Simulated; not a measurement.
# BTe6: one candidate of a structure search

The task: take a trial cell of BTe6 to zero force and stress.

Program: an electronic-structure code. Level of theory: DFT PBE, scalar-relativistic, plane waves, PAW. These are calculated values, not measurements.

### 1 The starting structure

Symmetry: Pm-3m, No. 221, cubic system. The conventional cell has a = 6.269 Å, b = 6.269 Å, c = 6.269 Å, α = 90.00°, β = 90.00°, γ = 90.00°. Te (site symmetry 4mm) is surrounded by 5 Te at 2.57 to 2.63 Å.

Structure file:

```xyz
7
Lattice="6.2690 0.0000 0.0000 0.0000 6.2690 0.0000 0.0000 0.0000 6.2690" Properties=species:S:1:pos:R:3 pbc="T T T"
B     0.0000    0.0000    0.0000
Te    1.3165    3.1345    3.1345
Te    3.1345    1.3165    3.1345
Te    4.9525    3.1345    3.1345
Te    3.1345    4.9525    3.1345
Te    3.1345    3.1345    1.3165
Te    3.1345    3.1345    4.9525
```

Recipe of the guess: species swapped into a database cell of SiB6 (Pm-3m, No. 221), with B on the Si sites and Te on the B sites. Its size is a rough estimate.

### 2 A first look at the guess

input.yaml

```yaml
crystal:
  lattice:
    - [6.26900542, 0.0, 0.0]
    - [0.0, 6.26900542, 0.0]
    - [0.0, 0.0, 6.26900542]
  atoms:
    - { symbol: B, position: [0.0, 0.0, 0.0] }
    - { symbol: Te, position: [0.20999999, 0.5, 0.5] }
    - { symbol: Te, position: [0.5, 0.20999999, 0.5] }
    - { symbol: Te, position: [0.79000001, 0.5, 0.5] }
    - { symbol: Te, position: [0.5, 0.79000001, 0.5] }
    - { symbol: Te, position: [0.5, 0.5, 0.20999999] }
    - { symbol: Te, position: [0.5, 0.5, 0.79000001] }
basis:
  ecutwfc: 420
kpoints:
  mp_grid: { grid: [4, 4, 4] }
hamiltonian:
  xc: pbe
scf:
  occupations: { method: gaussian, width: 0.1 }
  lower_state_search: "off"
output:
  forces: true
  stress: true
  eigenvalues: true
```

Run with:

```sh
> dft run input.yaml --threads 1 --pin off --max-ram 2048MiB --backend cpu --events-out ev --progress --plain --runs-dir out
```

Standard output, shortened:

```text
[...]
SCF converged after 8 iterations
Free energy (F): -42012.635824 eV
[...]
E sigma→0 (E₀):  -42012.619579 eV
Entropy (-TS):   -0.032491 eV (-4.642 meV/atom)
Fermi energy:    7.583501 eV
[...]
--- Forces (eV/Å), atoms counted from 1 ---
  atom   1  B      0.00000000     0.00000000     0.00000000
  atom   2  Te   -10.01512717    -0.00000000     0.00000000
  atom   3  Te     0.00000000   -10.01512717     0.00000000
  atom   4  Te    10.01512717     0.00000000     0.00000000
  atom   5  Te    -0.00000000    10.01512717     0.00000000
  atom   6  Te     0.00000000     0.00000000   -10.01512717
  atom   7  Te     0.00000000     0.00000000    10.01512717
[...]
--- Stress (GPa, compression-positive) ---
       37.423036       0.000000      -0.000000
       -0.000000      37.423036       0.000000
        0.000000       0.000000      37.423036
  P = ⅓ Tr σ = 37.4230 GPa (374.230 kbar)
--- Band table (eV; the first three rows and the last of 10) ---
[...]
```

It took 11 s on 1 thread of Arm Neoverse V1, shared host; peak memory 0.47 GiB.

The probe gives pressure 37.4 GPa, largest force 10.02 eV/Å, gap on this mesh none (metal). A cheap, loose relaxation comes first.

(Part 1 of 4 ends here.)
